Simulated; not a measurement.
# Cs2Be: a trial structure relaxed, part 2 of 3

Aim: relax Cs2Be from this start, CaCl2 type (Pnnm, No. 58), and see where it ends.

DFT PBE, scalar-relativistic, plane waves, PAW.

**4. Relaxing cell and atoms**

input.yaml

```yaml
crystal:
  lattice:
    - [8.3524102668, 0.0, 0.0]
    - [0.0, 8.542346647, 0.0]
    - [0.0, 0.0, 5.5388537898]
  atoms:
    - { symbol: Cs, position: [0.2472886559, 0.8535492657, 0.5] }
    - { symbol: Cs, position: [0.7472886559, 0.6464507343, 0.0] }
    - { symbol: Cs, position: [0.7527113441, 0.1464507343, 0.5] }
    - { symbol: Cs, position: [0.2527113441, 0.3535492657, 0.0] }
    - { symbol: Be, position: [0.5, 0.5, 0.5] }
    - { symbol: Be, position: [0.0, 0.0, 0.0] }
basis:
  ecutwfc: 420
kpoints:
  mp_grid: { grid: [6, 6, 8] }
hamiltonian:
  xc: pbe
scf:
  occupations: { method: gaussian, width: 0.1 }
output:
  forces: true
  stress: true
  eigenvalues: true
relax:
  adjacent_minimum: "off"
  f_tol: 0.01
  max_steps: 80
  cell: { stress_tol: 0.05 }
```

Started as:

```sh
$ dft run input.yaml --threads 1 --pin off --max-ram 2560MiB --backend cpu --events-out ev --progress --plain --runs-dir out
```

Output:

```text
Warning: RAYON_NUM_THREADS=1 ignored (pool sized by the plan → 1); use --threads N
Engine: dft, x86_64-unknown-linux-gnu
Pseudopotentials: kind: paw
Pseudopotential: Cs, paw, valence charge 9, recommended cutoff 420 eV (normal), Cs.paw
Pseudopotential: Be, paw, valence charge 2, recommended cutoff 420 eV (normal), Be.paw
Functional definition: PBE
  parameter kappa = 0.804
  parameter beta = 0.06672455060314922
  exchange = pbe_x(kappa = kappa, mu = beta*pi^2/3)
  correlation = pbe_c(beta = beta)
Crystal: 6 atoms, lattice volume = 395.193 Å³
Basis set: ecut = 420 eV, 7685 PW (Γ), exchange–correlation on 120×120×80 points (8 copies of the dense FFT grid, shifted against one another)
Bands: 26, of which v1, the nominal top of the filled ones, is band 20 counted from 1 (19 counted from 0)
Symmetry: 8 space group operations
Space group: Pnnm (ITA 58), of the structure as read, at distance tolerance 7.3e-5 Å
k-points: 80 of 288
Non-local potential: Cs, projectors of the file, l = 0: 3, l = 1: 2, l = 2: 2, l = 3: 2
Non-local potential: Be, projectors of the file, l = 0: 2, l = 1: 2, l = 2: 1
PAW form: soft (Blöchl's): semilocal exchange-correlation on the pseudo side does not see the compensation charge
PAW one-centre angular grid: Cs, 194 points (default); XC on 64 Gauss nodes
PAW one-centre angular grid: Be, 110 points (default); XC on 64 Gauss nodes
Initial density: superposition of atomic densities (neutral atoms: chi_scale 0, normalization atom), corrected by the library's trained network
Initial wavefunctions: pseudopotential atomic-orbital guess
Functional: x = pbe(κ = 0.804, μ = 0.2195149727645171), c = pbe(β = 0.06672455060314922)
SCF iter   1: F=—  HF=-22863.548673 eV  |F-HF|=—  |Δ(HF+E_count)|=         —  Δρ=1.31e-3  dr2=1.79e-2  ethr=1.77e-3  ⟨swp⟩=9.2  Hψ=12127  notcnv=0
preconditioner: auto → Kerker (q_TF=auto, 1.863 Å⁻¹)  [metal: Δε(μ)=0.011 eV  Ē_g=8.630 eV  σ=0.100 eV  W_gap=0.06  n_scr=42 (ndim 8)  ℏωp=10.6 eV  f_vac=0.000  D(μ)=4.72/eV (n_scr^D=18)]
SCF iter   2: F=—  HF=-22863.548823 eV  |F-HF|=—  |Δ(HF+E_count)|=   1.50e-4  Δρ=7.92e-4  dr2=5.74e-3  ethr=4.48e-5  ⟨swp⟩=1.9  Hψ=3808  notcnv=0
SCF iter   3: F=—  HF=-22863.550029 eV  |F-HF|=—  |Δ(HF+E_count)|=   1.21e-3  Δρ=2.32e-4  dr2=6.87e-4  ethr=1.44e-5  ⟨swp⟩=2.0  Hψ=2489  notcnv=0
SCF iter   4: F=—  HF=-22863.550098 eV  |F-HF|=—  |Δ(HF+E_count)|=   6.88e-5  Δρ=1.26e-4  dr2=1.46e-4  ethr=1.72e-6  ⟨swp⟩=2.5  Hψ=2965  notcnv=0
SCF iter   5: F=—  HF=-22863.550143 eV  |F-HF|=—  |Δ(HF+E_count)|=   4.51e-5  Δρ=2.85e-5  dr2=7.99e-6  ethr=3.65e-7  ⟨swp⟩=2.9  Hψ=3699  notcnv=0
SCF iter   6: F=—  HF=-22863.550022 eV  |F-HF|=—  |Δ(HF+E_count)|=   1.21e-4  Δρ=9.42e-6  dr2=8.97e-7  ethr=2.00e-8  ⟨swp⟩=3.0  Hψ=3816  notcnv=0
SCF iter   7: F=—  HF=-22863.550023 eV  |F-HF|=—  |Δ(HF+E_count)|=   7.26e-7  Δρ=3.69e-6  dr2=1.41e-7  ethr=2.24e-9  ⟨swp⟩=3.0  Hψ=3524  notcnv=0
SCF iter   8: F=-22863.550023 eV  HF=-22863.550023 eV  |F-HF|=6.45e-9  |Δ(HF+E_count)|=   4.24e-8  Δρ=9.56e-7  dr2=1.17e-8  ethr=2.50e-10  ⟨swp⟩=8.3  Hψ=9815  notcnv=0
SCF 1 converged in 8 iterations: F = -22863.550023 eV  dr2 = 1.17e-8
relax step   1: F+E_penalty+E_count = -22863.55002267 eV  Δ(F+E_penalty+E_count) = +0.000e0 eV  max|allowed force component| = 6.060e-3 eV/Å  Δτ_max = 0.0000 Å  P = +0.217 GPa  Ω = 395.193 Å³  (8 SCF iters, dr2 threshold 1.00e-7 eV, accepted)
Crystal: 6 atoms, lattice volume = 402.645 Å³
Basis set: ecut = 420 eV, 7847 PW (Γ), exchange–correlation on 120×120×80 points (8 copies of the dense FFT grid, shifted against one another)
Initial density: handed on by an earlier stage of this run
Initial wavefunctions: those handed on with the density
iter 1 solved again at ethr=1.68e-6 eV; its pass at ethr=3.10e-3 eV (dr2=6.73e-4 eV) is discarded
SCF iter   1: F=—  HF=-22863.560651 eV  |F-HF|=—  |Δ(HF+E_count)|=         —  Δρ=2.81e-4  dr2=6.95e-4  ethr=1.68e-6  ⟨swp⟩=3.0  Hψ=13551  notcnv=0
preconditioner: auto → Kerker (q_TF=auto, 1.857 Å⁻¹)  [metal: Δε(μ)=0.018 eV  Ē_g=8.637 eV  σ=0.100 eV  W_gap=0.10  n_scr=42 (ndim 8)  ℏωp=10.5 eV  f_vac=0.000  D(μ)=4.76/eV (n_scr^D=20)]
SCF iter   2: F=—  HF=-22863.560612 eV  |F-HF|=—  |Δ(HF+E_count)|=   3.87e-5  Δρ=1.68e-4  dr2=2.93e-4  ethr=1.68e-6  ⟨swp⟩=1.4  Hψ=2121  notcnv=0
SCF iter   3: F=—  HF=-22863.560607 eV  |F-HF|=—  |Δ(HF+E_count)|=   5.33e-6  Δρ=4.17e-5  dr2=1.05e-5  ethr=7.34e-7  ⟨swp⟩=3.0  Hψ=3583  notcnv=0
SCF iter   4: F=—  HF=-22863.560510 eV  |F-HF|=—  |Δ(HF+E_count)|=   9.69e-5  Δρ=1.74e-5  dr2=4.51e-6  ethr=2.63e-8  ⟨swp⟩=2.0  Hψ=3694  notcnv=0
SCF iter   5: F=—  HF=-22863.560510 eV  |F-HF|=—  |Δ(HF+E_count)|=   3.41e-8  Δρ=4.94e-6  dr2=4.01e-7  ethr=1.13e-8  ⟨swp⟩=3.0  Hψ=3655  notcnv=0
SCF iter   6: F=-22863.560510 eV  HF=-22863.560510 eV  |F-HF|=1.01e-8  |Δ(HF+E_count)|=   4.26e-8  Δρ=1.61e-6  dr2=3.95e-8  ethr=5.80e-10  ⟨swp⟩=6.3  Hψ=9630  notcnv=0
SCF 2 converged in 6 iterations: F = -22863.560510 eV  dr2 = 3.95e-8
relax step   2: F+E_penalty+E_count = -22863.56050987 eV  Δ(F+E_penalty+E_count) = -1.049e-2 eV  max|allowed force component| = 5.611e-3 eV/Å  Δτ_max = 0.0384 Å  P = +0.147 GPa  Ω = 402.645 Å³  energy of the carried Pulay correction = -6.668e-5 eV  (6 SCF iters, dr2 threshold 2.32e-7 eV, accepted)
Crystal: 6 atoms, lattice volume = 420.290 Å³
Basis set: ecut = 420 eV, 8283 PW (Γ), exchange–correlation on 120×120×80 points (8 copies of the dense FFT grid, shifted against one another)
iter 1 solved again at ethr=1.17e-5 eV; its pass at ethr=3.10e-3 eV (dr2=4.69e-3 eV) is discarded
SCF iter   1: F=—  HF=-22863.570171 eV  |F-HF|=—  |Δ(HF+E_count)|=         —  Δρ=6.20e-4  dr2=4.78e-3  ethr=1.17e-5  ⟨swp⟩=3.0  Hψ=14179  notcnv=0
preconditioner: auto → Kerker (q_TF=auto, 1.843 Å⁻¹)  [metal: Δε(μ)=0.009 eV  Ē_g=8.651 eV  σ=0.100 eV  W_gap=0.05  n_scr=46 (ndim 8)  ℏωp=10.2 eV  f_vac=0.000  D(μ)=4.84/eV (n_scr^D=20)]
SCF iter   2: F=—  HF=-22863.569749 eV  |F-HF|=—  |Δ(HF+E_count)|=   4.22e-4  Δρ=3.74e-4  dr2=2.04e-3  ethr=1.17e-5  ⟨swp⟩=1.3  Hψ=2118  notcnv=0
SCF iter   3: F=—  HF=-22863.569645 eV  |F-HF|=—  |Δ(HF+E_count)|=   1.04e-4  Δρ=1.05e-4  dr2=7.98e-5  ethr=5.10e-6  ⟨swp⟩=3.0  Hψ=3586  notcnv=0
SCF iter   4: F=—  HF=-22863.569632 eV  |F-HF|=—  |Δ(HF+E_count)|=   1.33e-5  Δρ=4.90e-5  dr2=4.21e-5  ethr=2.00e-7  ⟨swp⟩=2.0  Hψ=3701  notcnv=0
SCF iter   5: F=—  HF=-22863.569630 eV  |F-HF|=—  |Δ(HF+E_count)|=   1.84e-6  Δρ=1.18e-5  dr2=2.46e-6  ethr=1.05e-7  ⟨swp⟩=3.0  Hψ=3512  notcnv=0
SCF iter   6: F=—  HF=-22863.569630 eV  |F-HF|=—  |Δ(HF+E_count)|=   2.21e-7  Δρ=4.18e-6  dr2=3.04e-7  ethr=6.14e-9  ⟨swp⟩=3.0  Hψ=3733  notcnv=0
SCF iter   7: F=-22863.569631 eV  HF=-22863.569631 eV  |F-HF|=1.42e-8  |Δ(HF+E_count)|=   6.80e-8  Δρ=1.62e-6  dr2=4.21e-8  ethr=2.86e-10  ⟨swp⟩=6.7  Hψ=9746  notcnv=0
SCF 3 converged in 7 iterations: F = -22863.569631 eV  dr2 = 4.21e-8
relax step   3: F+E_penalty+E_count = -22863.56963056 eV  Δ(F+E_penalty+E_count) = -9.121e-3 eV  max|allowed force component| = 2.225e-2 eV/Å  Δτ_max = 0.0830 Å  P = -0.010 GPa  Ω = 420.290 Å³  energy of the carried Pulay correction = -2.197e-4 eV  (7 SCF iters, dr2 threshold 1.14e-7 eV, accepted)
Crystal: 6 atoms, lattice volume = 419.771 Å³
Basis set: ecut = 420 eV, 8295 PW (Γ), exchange–correlation on 120×120×80 points (8 copies of the dense FFT grid, shifted against one another)
iter 1 solved again at ethr=2.01e-6 eV; its pass at ethr=3.10e-3 eV (dr2=8.05e-4 eV) is discarded
SCF iter   1: F=—  HF=-22863.571469 eV  |F-HF|=—  |Δ(HF+E_count)|=         —  Δρ=7.98e-5  dr2=6.04e-5  ethr=2.01e-6  ⟨swp⟩=2.8  Hψ=12008  notcnv=0
preconditioner: auto → Kerker (q_TF=auto, 1.844 Å⁻¹)  [metal: Δε(μ)=0.006 eV  Ē_g=8.634 eV  σ=0.100 eV  W_gap=0.03  n_scr=46 (ndim 8)  ℏωp=10.3 eV  f_vac=0.000  D(μ)=4.92/eV (n_scr^D=22)]
SCF iter   2: F=—  HF=-22863.571481 eV  |F-HF|=—  |Δ(HF+E_count)|=   1.23e-5  Δρ=4.76e-5  dr2=2.36e-5  ethr=1.51e-7  ⟨swp⟩=1.8  Hψ=3214  notcnv=0
SCF iter   3: F=—  HF=-22863.571437 eV  |F-HF|=—  |Δ(HF+E_count)|=   4.41e-5  Δρ=1.23e-5  dr2=1.74e-6  ethr=5.91e-8  ⟨swp⟩=3.0  Hψ=3531  notcnv=0
SCF iter   4: F=—  HF=-22863.571438 eV  |F-HF|=—  |Δ(HF+E_count)|=   1.21e-6  Δρ=4.61e-6  dr2=3.07e-7  ethr=4.35e-9  ⟨swp⟩=2.0  Hψ=2418  notcnv=0
SCF iter   5: F=-22863.571438 eV  HF=-22863.571438 eV  |F-HF|=1.90e-9  |Δ(HF+E_count)|=   1.43e-7  Δρ=1.77e-6  dr2=2.68e-8  ethr=7.73e-11  ⟨swp⟩=3.2  Hψ=9358  notcnv=0
SCF 4 converged in 5 iterations: F = -22863.571438 eV  dr2 = 2.68e-8
relax step   4: F+E_penalty+E_count = -22863.57143828 eV  Δ(F+E_penalty+E_count) = -1.808e-3 eV  max|allowed force component| = 1.346e-2 eV/Å  Δτ_max = 0.0080 Å  P = -0.001 GPa  Ω = 419.771 Å³  energy of the carried Pulay correction = -2.154e-4 eV  (5 SCF iters, dr2 threshold 3.09e-8 eV, accepted)
Crystal: 6 atoms, lattice volume = 421.405 Å³
Basis set: ecut = 420 eV, 8291 PW (Γ), exchange–correlation on 120×120×80 points (8 copies of the dense FFT grid, shifted against one another)
iter 1 solved again at ethr=1.43e-6 eV; its pass at ethr=3.10e-3 eV (dr2=5.73e-4 eV) is discarded
SCF iter   1: F=—  HF=-22863.572233 eV  |F-HF|=—  |Δ(HF+E_count)|=         —  Δρ=1.17e-4  dr2=1.07e-4  ethr=1.43e-6  ⟨swp⟩=3.0  Hψ=13400  notcnv=0
preconditioner: auto → Kerker (q_TF=auto, 1.843 Å⁻¹)  [metal: Δε(μ)=0.004 eV  Ē_g=8.635 eV  σ=0.100 eV  W_gap=0.02  n_scr=46 (ndim 8)  ℏωp=10.2 eV  f_vac=0.000  D(μ)=4.97/eV (n_scr^D=22)]
SCF iter   2: F=—  HF=-22863.572225 eV  |F-HF|=—  |Δ(HF+E_count)|=   7.82e-6  Δρ=6.67e-5  dr2=4.08e-5  ethr=2.67e-7  ⟨swp⟩=1.1  Hψ=2168  notcnv=0
SCF iter   3: F=—  HF=-22863.572258 eV  |F-HF|=—  |Δ(HF+E_count)|=   3.27e-5  Δρ=1.59e-5  dr2=1.93e-6  ethr=1.02e-7  ⟨swp⟩=2.0  Hψ=3371  notcnv=0
SCF iter   4: F=—  HF=-22863.572205 eV  |F-HF|=—  |Δ(HF+E_count)|=   5.30e-5  Δρ=6.50e-6  dr2=5.90e-7  ethr=4.81e-9  ⟨swp⟩=2.0  Hψ=3448  notcnv=0
SCF iter   5: F=—  HF=-22863.572205 eV  |F-HF|=—  |Δ(HF+E_count)|=   6.38e-8  Δρ=2.19e-6  dr2=6.98e-8  ethr=1.48e-9  ⟨swp⟩=2.0  Hψ=3375  notcnv=0
SCF iter   6: F=-22863.572205 eV  HF=-22863.572205 eV  |F-HF|=1.25e-9  |Δ(HF+E_count)|=   2.25e-9  Δρ=6.89e-7  dr2=7.97e-9  ethr=2.83e-11  ⟨swp⟩=5.1  Hψ=7609  notcnv=0
SCF 5 converged in 6 iterations: F = -22863.572205 eV  dr2 = 7.97e-9
relax step   5: F+E_penalty+E_count = -22863.57220516 eV  Δ(F+E_penalty+E_count) = -7.669e-4 eV  max|allowed force component| = 2.679e-3 eV/Å  Δτ_max = 0.0194 Å  P = -0.009 GPa  Ω = 421.405 Å³  energy of the carried Pulay correction = -2.294e-4 eV  (6 SCF iters, dr2 threshold 1.13e-8 eV, accepted)
Crystal: 6 atoms, lattice volume = 420.206 Å³
Basis set: ecut = 420 eV, 8255 PW (Γ), exchange–correlation on 120×120×80 points (8 copies of the dense FFT grid, shifted against one another)
iter 1 solved again at ethr=2.12e-7 eV; its pass at ethr=3.10e-3 eV (dr2=8.50e-5 eV) is discarded
SCF iter   1: F=—  HF=-22863.572322 eV  |F-HF|=—  |Δ(HF+E_count)|=         —  Δρ=4.40e-5  dr2=3.70e-5  ethr=2.12e-7  ⟨swp⟩=3.2  Hψ=13074  notcnv=0
preconditioner: auto → Kerker (q_TF=auto, 1.844 Å⁻¹)  [metal: Δε(μ)=0.003 eV  Ē_g=8.631 eV  σ=0.100 eV  W_gap=0.02  n_scr=46 (ndim 8)  ℏωp=10.2 eV  f_vac=0.000  D(μ)=4.97/eV (n_scr^D=22)]
SCF iter   2: F=—  HF=-22863.572344 eV  |F-HF|=—  |Δ(HF+E_count)|=   2.19e-5  Δρ=2.54e-5  dr2=1.42e-5  ethr=9.26e-8  ⟨swp⟩=1.6  Hψ=2148  notcnv=0
SCF iter   3: F=—  HF=-22863.572341 eV  |F-HF|=—  |Δ(HF+E_count)|=   2.28e-6  Δρ=6.12e-6  dr2=5.31e-7  ethr=3.55e-8  ⟨swp⟩=2.0  Hψ=2413  notcnv=0
SCF iter   4: F=—  HF=-22863.572289 eV  |F-HF|=—  |Δ(HF+E_count)|=   5.18e-5  Δρ=1.54e-6  dr2=3.44e-8  ethr=1.33e-9  ⟨swp⟩=2.8  Hψ=3488  notcnv=0
SCF iter   5: F=—  HF=-22863.572289 eV  |F-HF|=—  |Δ(HF+E_count)|=   8.21e-9  Δρ=6.66e-7  dr2=7.28e-9  ethr=8.59e-11  ⟨swp⟩=2.9  Hψ=3636  notcnv=0
SCF iter   6: F=—  HF=-22863.572289 eV  |F-HF|=—  |Δ(HF+E_count)|=   2.44e-9  Δρ=2.63e-7  dr2=1.01e-9  ethr=1.82e-11  ⟨swp⟩=3.0  Hψ=3439  notcnv=0
SCF iter   7: F=—  HF=-22863.572289 eV  |F-HF|=—  |Δ(HF+E_count)|=  6.11e-10  Δρ=1.00e-7  dr2=1.43e-10  ethr=2.52e-12  ⟨swp⟩=2.8  Hψ=3375  notcnv=0
SCF iter   8: F=-22863.572289 eV  HF=-22863.572289 eV  |F-HF|=3.64e-12  |Δ(HF+E_count)|=  1.27e-10  Δρ=3.28e-8  dr2=1.30e-11  ethr=1.00e-12  ⟨swp⟩=5.0  Hψ=7367  notcnv=0
SCF 6 converged in 8 iterations: F = -22863.572289 eV  dr2 = 1.30e-11
relax step   6: F+E_penalty+E_count = -22863.57228947 eV  Δ(F+E_penalty+E_count) = -8.431e-5 eV  max|allowed force component| = 2.222e-4 eV/Å  Δτ_max = 0.0063 Å  P = +0.003 GPa  Ω = 420.206 Å³  energy of the carried Pulay correction = -2.192e-4 eV  (8 SCF iters, accepted)
Initial wavefunctions: pseudopotential atomic-orbital guess (no wavefunctions were taken with the density)
iter 1 solved again at ethr=3.20e-6 eV; its pass at ethr=3.10e-3 eV (dr2=1.28e-3 eV) is discarded
SCF iter   1: F=—  HF=-22863.572622 eV  |F-HF|=—  |Δ(HF+E_count)|=         —  Δρ=8.86e-6  dr2=6.22e-8  ethr=3.20e-6  ⟨swp⟩=3.3  Hψ=16395  notcnv=0
eigensolver tolerance schedule: the retry pair's looser diagonalisation over-reported the residual by 20603.27 of it (diagonalisation noise at an unbounded share of the residual, at the tolerance the schedule requests for it); recorded, not acted on — ethr = c·dr2/N_el stays at c = 1.0e-1
preconditioner: auto → Kerker (q_TF=auto, 1.844 Å⁻¹)  [metal: Δε(μ)=0.003 eV  Ē_g=8.632 eV  σ=0.100 eV  W_gap=0.02  n_scr=46 (ndim 8)  ℏωp=10.2 eV  f_vac=0.000  D(μ)=4.97/eV (n_scr^D=22)]
SCF iter   2: F=—  HF=-22863.572600 eV  |F-HF|=—  |Δ(HF+E_count)|=   2.22e-5  Δρ=4.66e-6  dr2=1.09e-8  ethr=1.56e-10  ⟨swp⟩=3.7  Hψ=5258  notcnv=0
SCF iter   3: F=—  HF=-22863.572600 eV  |F-HF|=—  |Δ(HF+E_count)|=   6.40e-7  Δρ=2.06e-6  dr2=2.50e-9  ethr=2.72e-11  ⟨swp⟩=2.0  Hψ=3364  notcnv=0
SCF iter   4: F=—  HF=-22863.572600 eV  |F-HF|=—  |Δ(HF+E_count)|=   1.48e-7  Δρ=1.60e-7  dr2=1.92e-10  ethr=6.26e-12  ⟨swp⟩=2.0  Hψ=3472  notcnv=0
SCF iter   5: F=-22863.572600 eV  HF=-22863.572600 eV  |F-HF|=3.64e-12  |Δ(HF+E_count)|=  1.60e-10  Δρ=6.33e-8  dr2=4.04e-11  ethr=1.00e-12  ⟨swp⟩=5.5  Hψ=7941  notcnv=0
SCF 7 converged in 5 iterations: F = -22863.572600 eV  dr2 = 4.04e-11
relax step   7: F+E_penalty+E_count = -22863.57260031 eV  Δ(F+E_penalty+E_count) = -3.108e-4 eV  max|allowed force component| = 2.279e-4 eV/Å  Δτ_max = 0.0000 Å  P = +0.004 GPa  Ω = 420.206 Å³  stress off target by 1.07e-2 GPa  SCF on the basis re-selected at this cell (its energy is not comparable with the rows above)  (5 SCF iters)
basis re-selected at this cell: Δ(F+E_penalty+E_count) = -3.108e-4 eV, ΔP = +0.001 GPa vs the last step (what re-selecting the basis moved, of the pressure what is left beyond the Pulay correction that the steps carried, after the strain that the cell walked since its last selection, with what the two solves' SCF thresholds leave and, on support functions, any second-order correction that the steps lacked; it is no measure of the basis error at this ecutwfc). This SCF's stress stands 1.07e-2 GPa from its target on what of the cell is left free (relax.cell.stress_tol is 5.00e-2 GPa) and its largest allowed force component is 2.28e-4 eV/Å (relax.f_tol is 1.00e-2 eV/Å): within both
SCF converged after 5 iterations
Free energy (F): -22863.572600 eV
Harris-Foulkes:  -22863.572600 eV  (|F-HF|=3.64e-12)
Internal energy: -22863.547740 eV  (E = F + TS)
E sigma→0 (E₀):  -22863.560170 eV
Entropy (-TS):   -0.024861 eV (-4.143 meV/atom)
Fermi energy:    2.589637 eV
--- Per-component energies (eV) ---
  E_band       = -332.881308
  E_kinetic    = 590.722584
  E_local      = -1458.286141  (includes V_loc(G=0)·N_el)
  E_nonlocal   = 133.681649
  E_hartree    = 509.851935
  E_xc         = -725.321217
  E_vxc        = -532.409374  (∫ρ·V_xc dr)
  E_paw        = -20386.295696  (= ΣΔE_a)
  E_vpaw       = -86.293752  (= ΣTr[D̂ρ^β])
  E_aug_tail   = -0.000006  (compensation charges beyond the density's cutoff)
  E_ewald      = -1527.900847
  E_smearing   = -0.024861  (= −TS)
  E_closure    = -0.000000  (closes the sum)
  Σ components = -22863.572600   (vs F -22863.572600, Δ=0.00e0)
--- Forces (eV/Å), atoms counted from 1 ---
  atom   1  Cs     0.00015916    -0.00022794    -0.00000000
  atom   2  Cs     0.00015916     0.00022794    -0.00000000
  atom   3  Cs    -0.00015916     0.00022794     0.00000000
  atom   4  Cs    -0.00015916    -0.00022794     0.00000000
  atom   5  Be     0.00000000    -0.00000000     0.00000000
  atom   6  Be     0.00000000     0.00000000     0.00000000
  max |Σ_I F_I| component: 8.67e-19 eV/Å
--- Stress (GPa, compression-positive) ---
       -0.002393      -0.000000      -0.000000
       -0.000000       0.010711       0.000000
       -0.000000       0.000000       0.003446
  P = ⅓ Tr σ = 0.0039 GPa (0.039 kbar)
--- Band table (eV; the first three rows and the last of 80) ---
  k-point 0: bands = ["-20.5622", "-20.5520", "-20.5483", "-20.5479", "-7.5361", "-7.5123", "-7.4947", "-7.4191", "-7.3992", "-7.3941", "-7.3477", "-7.3282", "-7.3159", "-7.3122", "-7.3003", "-7.2839", "-0.5847", "0.1935", "2.1334", "2.2898", "2.7628", "3.1523", "3.1682", "3.3360", "3.7268", "3.8166"]
  k-point 1: bands = ["-20.5614", "-20.5516", "-20.5482", "-20.5482", "-7.5296", "-7.5048", "-7.4880", "-7.4166", "-7.4067", "-7.3984", "-7.3582", "-7.3410", "-7.3320", "-7.3182", "-7.3016", "-7.2873", "-0.5179", "0.2003", "2.2369", "2.3859", "2.6442", "3.1640", "3.2556", "3.3364", "3.5477", "3.7477"]
  k-point 2: bands = ["-20.5591", "-20.5505", "-20.5490", "-20.5479", "-7.5115", "-7.4857", "-7.4698", "-7.4210", "-7.4114", "-7.4111", "-7.3828", "-7.3726", "-7.3707", "-7.3348", "-7.3053", "-7.2970", "-0.3418", "0.2047", "2.4508", "2.5148", "2.6335", "3.1246", "3.1889", "3.3333", "3.4440", "3.7815"]
  k-point 79: bands = ["-20.5516", "-20.5516", "-20.5496", "-20.5496", "-7.5156", "-7.5156", "-7.5060", "-7.5060", "-7.4102", "-7.4102", "-7.3666", "-7.3666", "-7.3340", "-7.3340", "-7.3126", "-7.3126", "0.0527", "0.0527", "2.6400", "2.6400", "2.6459", "2.6459", "3.2147", "3.2147", "3.8976", "3.8976"]
--- Relaxed structure (6 steps of the walk, 6 accepted, 1 SCFs on fresh bases) ---
  F+E_penalty+E_count = -22863.57260031 eV   max|allowed force component| = 2.279e-4 eV/Å   (the final SCF, on the basis selected at the relaxed cell)
  cell:  # Å, volume = 420.2059 Å³
    - [8.710992969140372, 1.2604254933377323e-32, 4.164884238855115e-33]
    - [1.2890879569942368e-32, 8.764368101605681, 9.335818090299533e-18]
    - [2.761919507493145e-33, 6.05334032288411e-18, 5.503942461667443]
  atoms:
    - { symbol: Cs, position: [0.23856677435616533, 0.8400453299458495, 0.5] }
    - { symbol: Cs, position: [0.7385667743561652, 0.6599546700541506, 1.1561066177032404e-18] }
    - { symbol: Cs, position: [0.7614332256438349, 0.15995467005415065, 0.5] }
    - { symbol: Cs, position: [0.2614332256438347, 0.3400453299458494, -1.15610661770324e-18] }
    - { symbol: Be, position: [0.5, 0.5, 0.5] }
    - { symbol: Be, position: [-2.0336445999453884e-19, 6.070893426560935e-35, 2.1732045309783967e-36] }
```

It took 3.9 min on 1 thread of Intel Xeon 6975P-C (Granite Rapids), shared host; peak memory 1 GiB.

The steps of the relaxation:

```csv
step,E - E(step 1) (eV/cell),largest force component (eV/Å),pressure (GPa),volume (Å³)
1,0.0000,0.0061,0.22,395.19
2,-0.0105,0.0056,0.15,402.64
3,-0.0196,0.0222,-0.01,420.29
4,-0.0214,0.0135,0.00,419.77
5,-0.0222,0.0027,-0.01,421.41
6,-0.0223,0.0002,0.00,420.21
7,-0.0226,0.0002,0.00,420.21
```

Step 1 is the start. Step 7 repeats the geometry before it on a plane-wave basis chosen anew for that cell, so its energy need not be comparable with the rows above.

|  | before | after | change |
| --- | --- | --- | --- |
| a (Å) | 8.352 | 8.711 | +4.3 % |
| b (Å) | 8.542 | 8.764 | +2.6 % |
| c (Å) | 5.539 | 5.504 | -0.6 % |
| volume (Å³/atom) | 65.87 | 70.03 | +6.3 % |
| shortest distance (Å) | 3.674 | 3.723 | +1.3 % |
| space group (0.01 Å) | Pnnm | Pnnm | same |

Forces and stress were held to the start's 8 operations: a distortion of lower symmetry was not tested.

(Part 2 of 3 ends here.)
